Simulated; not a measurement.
# LiRh: what a guessed cell relaxes into, part 3 of 4

The task: take a trial cell of LiRh to zero force and stress.

DFT PBE, scalar-relativistic, plane waves, PAW. Earlier steps stand in the parts before.

## 6. Relaxation on the finer mesh

The end of the coarse run is the new start.

input.yaml

```yaml
crystal:
  lattice:
    - [2.7873792273, 0.0, 0.0]
    - [0.0, 2.7873792273, 0.0]
    - [0.0, 0.0, 32.1384382]
  atoms:
    - { symbol: Li, position: [0.0, 0.0, 0.2800384992] }
    - { symbol: Li, position: [0.5, 0.5, 0.2800384992] }
    - { symbol: Rh, position: [0.5, 0.0, 0.344550318], spin: 0.78 }
    - { symbol: Rh, position: [0.0, 0.5, 0.2155266804], spin: 0.78 }
  periodic: [true, true, false]
basis:
  ecutwfc: 420
kpoints:
  mp_grid: { grid: [16, 16, 1] }
hamiltonian:
  xc: pbe
scf:
  occupations: { method: gaussian, width: 0.1 }
output:
  forces: true
  stress: true
  eigenvalues: true
  populations: true
  write_density: true
  write_potential: true
  elf: true
  volumetric_format: npy
magnetization:
  spin_polarized: true
relax:
  adjacent_minimum: "off"
  f_tol: 0.01
  max_steps: 80
  cell: { stress_2d_tol: 0.02 }
```

Launch:

```bash
$ dft run input.yaml --threads 1 --pin off --max-ram 2048MiB --backend cpu --events-out ev --progress --plain --runs-dir out
```

The program printed:

```text
Warning: RAYON_NUM_THREADS=1 ignored (pool sized by the plan → 1); use --threads N
Engine: dft, x86_64-unknown-linux-gnu
Pseudopotentials: kind: paw
Pseudopotential: Li, paw, valence charge 3, recommended cutoff 420 eV (normal), Li.paw
Pseudopotential: Rh, paw, valence charge 17, recommended cutoff 420 eV (normal), Rh.paw
Functional definition: PBE
  parameter kappa = 0.804
  parameter beta = 0.06672455060314922
  exchange = pbe_x(kappa = kappa, mu = beta*pi^2/3)
  correlation = pbe_c(beta = beta)
Crystal: 4 atoms, lattice volume = 249.699 Å³
Basis set: ecut = 420 eV, 4967 PW (Γ), exchange–correlation on 40×40×432 points (8 copies of the dense FFT grid, shifted against one another)
Bands: 25, of which v1, the nominal top of the filled ones, is band 20 counted from 1 (19 counted from 0)
Symmetry: 16 space group operations
Space group: P4/nmm (ITA 129), of the structure as read, at distance tolerance 6.3e-5 Å
Magnetic group: BNS 129.411 (UNI 1071), of the structure as read, at distance tolerance 6.3e-5 Å
k-points: 45 of 256
Non-local potential: Li, projectors of the file, l = 0: 3, l = 1: 2, l = 2: 1
Non-local potential: Rh, projectors of the file, l = 0: 3, l = 1: 2, l = 2: 2, l = 3: 1
PAW form: soft (Blöchl's): semilocal exchange-correlation on the pseudo side does not see the compensation charge
PAW one-centre angular grid: Li, 110 points (default); XC on 64 Gauss nodes
PAW one-centre angular grid: Rh, 590 points (default); XC on 64 Gauss nodes
Initial density: superposition of atomic densities (neutral atoms: chi_scale 0, normalization atom)
Starting moments: Σ|m| = 1.56 μB on 2 of 4 sites
Initial wavefunctions: pseudopotential atomic-orbital guess
Functional: x = pbe(κ = 0.804, μ = 0.2195149727645171), c = pbe(β = 0.06672455060314922)
SCF iter   1: F=—  HF=-13217.526240 eV  |F-HF|=—  |Δ(HF+E_count)|=         —  Δρ=3.10e-2 (↑3.10e-2 ↓2.97e-2)  dr2=4.57e1  dr2_m=6.02e-2  M=1.216 μB ∫|m|=1.348 μB  β_m=0.30  ethr=3.10e-3  ⟨swp⟩=19.5  Hψ=21827  notcnv=0
Mixer restart at iter 1: flushing history
preconditioner: auto → LDOS  [metal: Δε(μ)=0.009 eV  Ē_g=4.974 eV  σ=0.100 eV  W_gap=0.05  n_scr=20 (ndim 8)  ℏωp=10.5 eV  f_vac=0.734  D(μ)=3.53/eV (n_scr^D=16)]
spin=Collinear: LDOS preconditioning applied to the charge; magnetization (m = ρ↑ − ρ↓) channel mixes plain (no charge-response kernel on spin).
SCF iter   2: F=—  HF=-13211.805773 eV  |F-HF|=—  |Δ(HF+E_count)|=    5.72e0  Δρ=1.18e-2 (↑1.01e-2 ↓1.18e-2)  dr2=2.11e0  dr2_m=3.40e-2  M=1.292 μB ∫|m|=1.403 μB  β_m=0.34  ethr=3.10e-3  ⟨swp⟩=4.6  Hψ=6612  notcnv=0  defer=64
SCF iter   3: F=—  HF=-13211.557891 eV  |F-HF|=—  |Δ(HF+E_count)|=   2.48e-1  Δρ=6.99e-3 (↑4.93e-3 ↓6.99e-3)  dr2=1.82e-1  dr2_m=1.65e-2  M=1.293 μB ∫|m|=1.403 μB  β_m=0.56  ethr=3.10e-3  ⟨swp⟩=2.4  Hψ=3935  notcnv=0  defer=62
SCF iter   4: F=—  HF=-13211.634745 eV  |F-HF|=—  |Δ(HF+E_count)|=         —  Δρ=1.82e-3 (↑1.63e-3 ↓1.82e-3)  dr2=1.79e-2  dr2_m=2.11e-3  M=1.287 μB ∫|m|=1.409 μB  β_m=0.56  ethr=4.55e-4  ⟨swp⟩=3.4  Hψ=5580  notcnv=0  defer=63
SCF iter   5: F=—  HF=-13211.637268 eV  |F-HF|=—  |Δ(HF+E_count)|=   2.52e-3  Δρ=1.31e-3 (↑6.85e-4 ↓1.31e-3)  dr2=1.15e-3  dr2_m=1.83e-3  M=1.313 μB ∫|m|=1.443 μB  β_m=0.64  ethr=4.48e-5  ⟨swp⟩=3.1  Hψ=4599  notcnv=0  defer=63
SCF iter   6: F=—  HF=-13211.639370 eV  |F-HF|=—  |Δ(HF+E_count)|=   2.10e-3  Δρ=9.27e-4 (↑6.38e-4 ↓9.27e-4)  dr2=3.36e-4  dr2_m=1.25e-3  M=1.332 μB ∫|m|=1.467 μB  β_m=0.82  ethr=2.89e-6  ⟨swp⟩=3.8  Hψ=5363  notcnv=0  defer=63
SCF iter   7: F=—  HF=-13211.640082 eV  |F-HF|=—  |Δ(HF+E_count)|=   7.13e-4  Δρ=4.22e-4 (↑4.06e-4 ↓4.22e-4)  dr2=1.10e-4  dr2_m=3.72e-4  M=1.369 μB ∫|m|=1.513 μB  β_m=0.91  ethr=8.39e-7  ⟨swp⟩=2.8  Hψ=4708  notcnv=0  defer=63
SCF iter   8: F=—  HF=-13211.640184 eV  |F-HF|=—  |Δ(HF+E_count)|=   1.02e-4  Δρ=7.72e-5 (↑7.29e-5 ↓7.72e-5)  dr2=2.03e-5  dr2_m=1.54e-6  M=1.395 μB ∫|m|=1.545 μB  β_m=0.85  ethr=2.74e-7  ⟨swp⟩=3.1  Hψ=5022  notcnv=0  defer=63
SCF iter   9: F=—  HF=-13211.640157 eV  |F-HF|=—  |Δ(HF+E_count)|=   2.68e-5  Δρ=3.57e-5 (↑1.39e-5 ↓3.57e-5)  dr2=3.17e-6  dr2_m=5.45e-7  M=1.397 μB ∫|m|=1.547 μB  β_m=0.84  ethr=5.08e-8  ⟨swp⟩=3.2  Hψ=4987  notcnv=0  defer=63
SCF iter  10: F=—  HF=-13211.640158 eV  |F-HF|=—  |Δ(HF+E_count)|=   8.90e-7  Δρ=7.05e-6 (↑4.44e-6 ↓7.05e-6)  dr2=8.04e-8  dr2_m=4.93e-8  M=1.396 μB ∫|m|=1.546 μB  β_m=0.90  ethr=7.93e-9  ⟨swp⟩=3.2  Hψ=4737  notcnv=0  defer=63
SCF iter  11: F=—  HF=-13211.640158 eV  |F-HF|=—  |Δ(HF+E_count)|=   1.63e-7  Δρ=1.24e-6 (↑1.17e-6 ↓1.24e-6)  dr2=8.31e-9  dr2_m=2.16e-9  M=1.396 μB ∫|m|=1.546 μB  β_m=0.93  ethr=2.01e-10  ⟨swp⟩=3.6  Hψ=5171  notcnv=0  defer=63
SCF iter  12: F=-13211.640159 eV  HF=-13211.640159 eV  |F-HF|=2.89e-9  |Δ(HF+E_count)|=   8.07e-9  Δρ=8.41e-7 (↑2.06e-7 ↓8.41e-7)  dr2=1.62e-9  dr2_m=5.43e-10  M=1.396 μB ∫|m|=1.546 μB  ethr=2.08e-11  ⟨swp⟩=17.0  Hψ=23959  notcnv=0
SCF 1 converged in 12 iterations: F = -13211.640159 eV  dr2 = 1.62e-9
  Residual-converged pass: ⟨swp⟩=1.0  Hψ=2613  notcnv=0  max |occ|·‖R‖ = 7.1e-9 eV (tolerance 1.0e-8 eV)  dr2=1.62e-9  dr2_m=5.43e-10  dr2_onsite=2.63e-10  max |Δocc| = 3.8e-12
relax step   1: F+E_penalty+E_count = -13211.64015851 eV  Δ(F+E_penalty+E_count) = +0.000e0 eV  max|allowed force component| = 6.577e-2 eV/Å  Δτ_max = 0.0000 Å  P = +0.293 N/m  Ω = 249.699 Å³  fix = [c, alpha, beta]  reactions: c +0.000 N/m  (12 SCF iters, dr2 threshold 1.00e-7 eV, accepted)
[... 17 lines left out ...]
relax step   2: F+E_penalty+E_count = -13211.64087354 eV  Δ(F+E_penalty+E_count) = -7.150e-4 eV  max|allowed force component| = 5.666e-3 eV/Å  Δτ_max = 0.0099 Å  P = +0.161 N/m  Ω = 250.030 Å³  energy of the carried Pulay correction = -2.188e-5 eV  fix = [c, alpha, beta]  reactions: c +0.000 N/m  (7 SCF iters, dr2 threshold 2.70e-7 eV, accepted)
[... 11 lines left out ...]
relax step   3: F+E_penalty+E_count = -13211.64094369 eV  Δ(F+E_penalty+E_count) = -7.015e-5 eV  max|allowed force component| = 1.461e-3 eV/Å  Δτ_max = 0.0009 Å  P = +0.049 N/m  Ω = 250.492 Å³  energy of the carried Pulay correction = -5.240e-5 eV  fix = [c, alpha, beta]  reactions: c +0.000 N/m  (6 SCF iters, dr2 threshold 3.25e-8 eV, accepted)
[... 11 lines left out ...]
relax step   4: F+E_penalty+E_count = -13211.64094050 eV  Δ(F+E_penalty+E_count) = +3.192e-6 eV  max|allowed force component| = 2.749e-5 eV/Å  Δτ_max = 0.0003 Å  P = +0.000 N/m  Ω = 250.691 Å³  energy of the carried Pulay correction = -6.548e-5 eV  fix = [c, alpha, beta]  reactions: c +0.000 N/m  (6 SCF iters, dr2 threshold 2.94e-9 eV, accepted)
[... 16 lines left out ...]
relax step   5: F+E_penalty+E_count = -13211.64101093 eV  Δ(F+E_penalty+E_count) = -7.043e-5 eV  max|allowed force component| = 3.122e-5 eV/Å  Δτ_max = 0.0000 Å  P = -0.001 N/m  Ω = 250.691 Å³  fix = [c, alpha, beta]  reactions: c +0.000 N/m  stress off target by 7.01e-4 N/m on what of the cell is left free  SCF on the basis re-selected at this cell (its energy is not comparable with the rows above)  (10 SCF iters)
basis re-selected at this cell: Δ(F+E_penalty+E_count) = -7.043e-5 eV, ΔP = -0.001 N/m vs the last step (what re-selecting the basis moved, of the pressure what is left beyond the Pulay correction that the steps carried, after the strain that the cell walked since its last selection, with what the two solves' SCF thresholds leave and, on support functions, any second-order correction that the steps lacked; it is no measure of the basis error at this ecutwfc). This SCF's stress stands 7.01e-4 N/m from its target on what of the cell is left free (relax.cell.stress_2d_tol is 2.00e-2 N/m) and its largest allowed force component is 3.12e-5 eV/Å (relax.f_tol is 1.00e-2 eV/Å): within both
WARN: The output density's exchange-correlation potential varies sharply where the density is thin. Do not read a vacuum level from v_tot or v_xc, or from such a field of the output density. On a cell that repeats whose density bears no net charge and no dipole along the vacuum's axis use v_es (v_loc + v_h of the components); under efield.dipole_correction with no amplitude use v_es + v_field, which holds any external_charges[].barrier, or the levels of the report's work_function block, which leave it out; under a non-zero efield.amplitude the vacuum is tilted and has no level; on a cell that repeats and bears such a dipole with no correction it is tilted too, and efield.dipole_correction with no amplitude gives each side of its ramp a level where efield: is served; in a cell that repeats whose density bears a net charge (total_charge, or a fill off its count) it is curved and has none; of a slab under crystal.periodic whose density bears no net charge use v_es, which has a level on each side, short of where the two are joined; of another it falls or rises all the way out and has none; of a slab beside external_charges read slab_vacuum_level instead, which it has where they leave it neutral. The grid or the basis barely resolves most such structure, and the values can differ between equally converged runs; as a rule a tighter scf.convergence.dr2_threshold does not remove it. Where the density itself ripples (under the LDA too) a higher basis.ecutwfc lessens it. The files hold the spikes' plane waves up to the density's cutoff. Files: v_tot_of_output_density and the like, and their columns of v_z.tsv (output.write_potential); v_xc_of_output_density and the like, and their columns of v_comp_z.tsv (output.write_potential_components). Measured: with its Gaussian average of σ = 0.25 Å subtracted twice, the exchange-correlation potential is over 0.1 eV at 94 of the grid points where the equally averaged density (valence and model cores) is under 1e-3 e/Å³, and 0.242 eV at the most among them, at an averaged density of 6.6e-9 e/Å³. The input density's (outcome.potential() and, of a run that writes arrays, v_tot and v_xc) is over 0.1 eV, so measured, at 40 points of its own thin density, 0.223 eV at the most. See output.write_potential in the manual, Limitations
an SCF from antiferromagnetic starting moments (0.00, 0.00, -0.78, 0.78 Bohr magnetons, atom by atom) was not made, so that it is not known whether that order lies lower: the deck asks for what bars it, or types moments that do (magnetization.spin_polarized, in the input reference, names some of the keys), or the run goes by scf.lower_state_search: light, the default, which as a rule tries one only behind a close that has lost an order of both signs, or on which an open d or half-filled 4f shell of a PAW file has lost a moment that was set nearer to Hund's than to what is left; or, under a Hubbard U, one that names an f shell that the input leaves bare beside given moments, or a larger moment for a shell of low spin that is given one. standard, with a start from the atoms, tries one behind each close (in a relaxation, ahead of its steps or at their end). To set out from that order, type those moments (crystal.atoms[].spin; where shells were raised to Hund's moment, beside crystal.symmetry.detect: false) under scf.lower_state_search: light. The bands of the close that named these starting moments, or of the one ahead of a search that led to it (under cold or Methfessel-Paxton smearing those of the Gaussian ahead of it) read a cost of -1.00 meV for the turn to them, carried on from a small turn (-1.00 by the pairs of d shells alone)
SCF converged after 10 iterations
Magnetization: 1.4175 μB (20.7088 up, 19.2912 down)
Absolute magnetization: 1.5723 μB (∫|ρ↑−ρ↓|, with the PAW one-centre terms)
Spin contamination: 0.0157 ħ² per cell (⟨S²⟩ above its minimum at these occupations)
Per-site moments (μB) at R_I (Å): [(-0.010004163406654035, 0.8146397339823354), (-0.010004163406653992, 0.8146397339823354), (0.6791118694104936, 1.034104443040061), (0.6791118694104935, 1.03410444304006)]
Free energy (F): -13211.641011 eV
Harris-Foulkes:  -13211.641011 eV  (|F-HF|=4.00e-11)
Internal energy: -13211.618952 eV  (E = F + TS)
E sigma→0 (E₀):  -13211.629981 eV
Entropy (-TS):   -0.022059 eV (-5.515 meV/atom)
Fermi energy:    -4.860364 eV
--- Per-component energies (eV) ---
  E_band       = -1267.838926
  E_kinetic    = 1192.575447
  E_local      = -111986.637193  (includes V_loc(G=0)·N_el)
  E_nonlocal   = 651.683145
  E_hartree    = 55013.937680
  E_xc         = -462.253119
  E_vxc        = -580.404163  (∫ρ·V_xc dr)
  E_paw        = -7219.437940  (= ΣΔE_a)
  E_vpaw       = -572.933113  (= ΣTr[D̂ρ^β])
  E_aug_tail   = 0.001833  (compensation charges beyond the density's cutoff)
  E_ewald      = 49598.511196
  E_smearing   = -0.022059  (= −TS)
  E_closure    = -0.000000  (closes the sum)
  Σ components = -13211.641011   (vs F -13211.641011, Δ=0.00e0)
--- Forces (eV/Å), atoms counted from 1 ---
  atom   1  Li     0.00000000     0.00000000     0.00000000
  atom   2  Li    -0.00000000     0.00000000    -0.00000000
  atom   3  Rh     0.00000000     0.00000000    -0.00003122
  atom   4  Rh     0.00000000     0.00000000     0.00003122
  max |Σ_I F_I| component: 6.45e-26 eV/Å
--- 2D stress c σ (N/m, compression-positive) ---
       -0.000701       0.000000       0.000000
        0.000000      -0.000701       0.000000
        0.000000       0.000000       0.000000
  P = ½ c Tr σ = -0.0007 N/m
--- Band table (eV; the first three rows and the last of 90) ---
  k-point 0 ↑: bands = ["-82.6964", "-82.6964", "-51.0257", "-50.5829", "-50.5829", "-50.5829", "-50.5829", "-50.3968", "-50.3518", "-50.2437", "-9.4317", "-9.3186", "-8.2177", "-8.1874", "-7.3622", "-6.8469", "-5.4078", "-5.4078", "-5.2837", "-5.2837", "-4.7896", "-4.7878", "-4.1982", "-3.6365", "-0.0249"]
[... 3 lines left out ...]
--- Relaxed structure (4 steps of the walk, 4 accepted, 1 SCFs on fresh bases) ---
  F+E_penalty+E_count = -13211.64101093 eV   max|allowed force component| = 3.122e-5 eV/Å   (the final SCF, on the basis selected at the relaxed cell)
  cell:  # Å, volume = 250.6906 Å³
    - [2.7929080248383733, 2.131265679356323e-35, 0.0]
    - [2.131265679356323e-35, 2.7929080248383733, 0.0]
    - [0.0, 0.0, 32.1384382]
  atoms:
    - { symbol: Li, position: [9.447275598229394e-37, -2.0243397157526685e-37, 0.2800384992] }
    - { symbol: Li, position: [0.5, 0.5, 0.2800384992] }
    - { symbol: Rh, position: [0.5, 6.746700822610605e-38, 0.3448195384796179] }
    - { symbol: Rh, position: [-1.2146120661758378e-36, 0.5, 0.2152574599203822] }
--- Löwdin populations: 4 sites ---
  site symbol       q [e]    m [muB]
     0     Li      2.5330    -0.0166
     1     Li      2.5330    -0.0166
     2     Rh     17.2693     0.7420
     3     Rh     17.2693     0.7420
  spilling = 0.009885 (of n_electrons = 40.000000)
```

It took 2.7 min on 1 thread of Intel Xeon Platinum 8488C (Sapphire Rapids), shared host; peak memory 0.84 GiB.

Relaxation path:

```
step  energy from step 1 (eV/cell)  largest force component (eV/Å)  area (Å²)
   1                        0.0000                          0.0658      7.769
   2                       -0.0007                          0.0057      7.780
   3                       -0.0008                          0.0015      7.794
   4                       -0.0008                          0.0000      7.800
   5                       -0.0009                          0.0000      7.800
```

Step 1 is the start. The plane-wave basis is chosen anew at step 5, where the geometry repeats and the energy can jump.

```
                                                 before            after
                                 a (Å)            2.787            2.793
                                 b (Å)            2.787            2.793
                                 γ (°)             90.0             90.0
                        area (Å²/atom)             1.94             1.95
thickness between outermost nuclei (Å)             4.15             4.16
                 shortest distance (Å)            1.971            1.975
                           layer group  p4/nmm (No. 64)  p4/nmm (No. 64)
```

By site:

```
atom  moment in the atom's sphere (μB)  Löwdin electrons
 Li1                             -0.01              2.53
 Li2                             -0.01              2.53
 Rh3                              0.68             17.27
 Rh4                              0.68             17.27
```

The Löwdin counts miss 0.40 of the 40 electrons, which the atomic orbitals do not span, so they are no charges.

Density in a lattice plane of the grid's cell (edges 2.79 and 32.14 Å, at 0.000 of the third edge), which holds Li and Rh.

Ten even steps from '0' (0.00 e/Å³) to '9' (13.78 e/Å³):
```
000000
000000
000000
000000
000000
000000
000000
000000
000000
000000
000000
000000
005950
000000
000000
000000
000000
000000
000000
000000
```
Columns run along the first of these edges and rows up along the second, over one cell in 6 and 20 even steps from the bottom left corner. Atoms in the plane (fractional): Li at (0.00, 0.28), Rh at (0.50, 0.34).

ELF in the same plane.

Values, 12 rows by 6 columns:
```
0.00 0.00 0.00 0.00 0.00 0.00
0.00 0.00 0.00 0.00 0.00 0.00
0.00 0.00 0.00 0.00 0.00 0.00
0.00 0.00 0.00 0.00 0.00 0.00
0.00 0.00 0.00 0.00 0.00 0.00
0.00 0.00 0.00 0.00 0.00 0.00
0.03 0.03 0.03 0.03 0.03 0.03
0.27 0.29 0.65 0.73 0.65 0.29
0.18 0.23 0.30 0.30 0.30 0.23
0.11 0.10 0.08 0.07 0.08 0.10
0.00 0.00 0.00 0.00 0.00 0.00
0.00 0.00 0.00 0.00 0.00 0.00
```
Columns run along the first of these edges and rows up along the second, over one cell in 6 and 12 even steps from the bottom left corner. Atoms in the plane (fractional): Li at (0.00, 0.28), Rh at (0.50, 0.34).

Both are smooth fields of the valence electrons: close to the nuclei they are not physical.

Spin density (up less down) in a lattice plane of the grid's cell (edges 2.79 and 32.14 Å, at 0.000 of the third edge), which holds Li and Rh.

Values in e/Å³, 12 rows by 6 columns:
```
 0.00  0.00  0.00  0.00  0.00  0.00
 0.00  0.00  0.00  0.00  0.00  0.00
 0.00  0.00  0.00  0.00  0.00  0.00
 0.00  0.00  0.00  0.00  0.00  0.00
 0.00  0.00  0.00  0.00  0.00  0.00
 0.00  0.00  0.00  0.00  0.00  0.00
 0.00  0.00  0.00  0.00  0.00  0.00
 0.00  0.02  0.16  0.05  0.16  0.02
 0.00  0.00  0.00 -0.01  0.00  0.00
 0.00  0.00  0.00  0.00  0.00  0.00
 0.00  0.00  0.00  0.00  0.00  0.00
 0.00  0.00  0.00  0.00  0.00  0.00
```
Columns run along the first of these edges and rows up along the second, over one cell in 6 and 12 even steps from the bottom left corner. Atoms in the plane (fractional): Li at (0.00, 0.28), Rh at (0.50, 0.34).

The highest ELF values outside the cores: 0.72 between the atoms, 1.5 Å from Li.

[end of part 3 of 4]
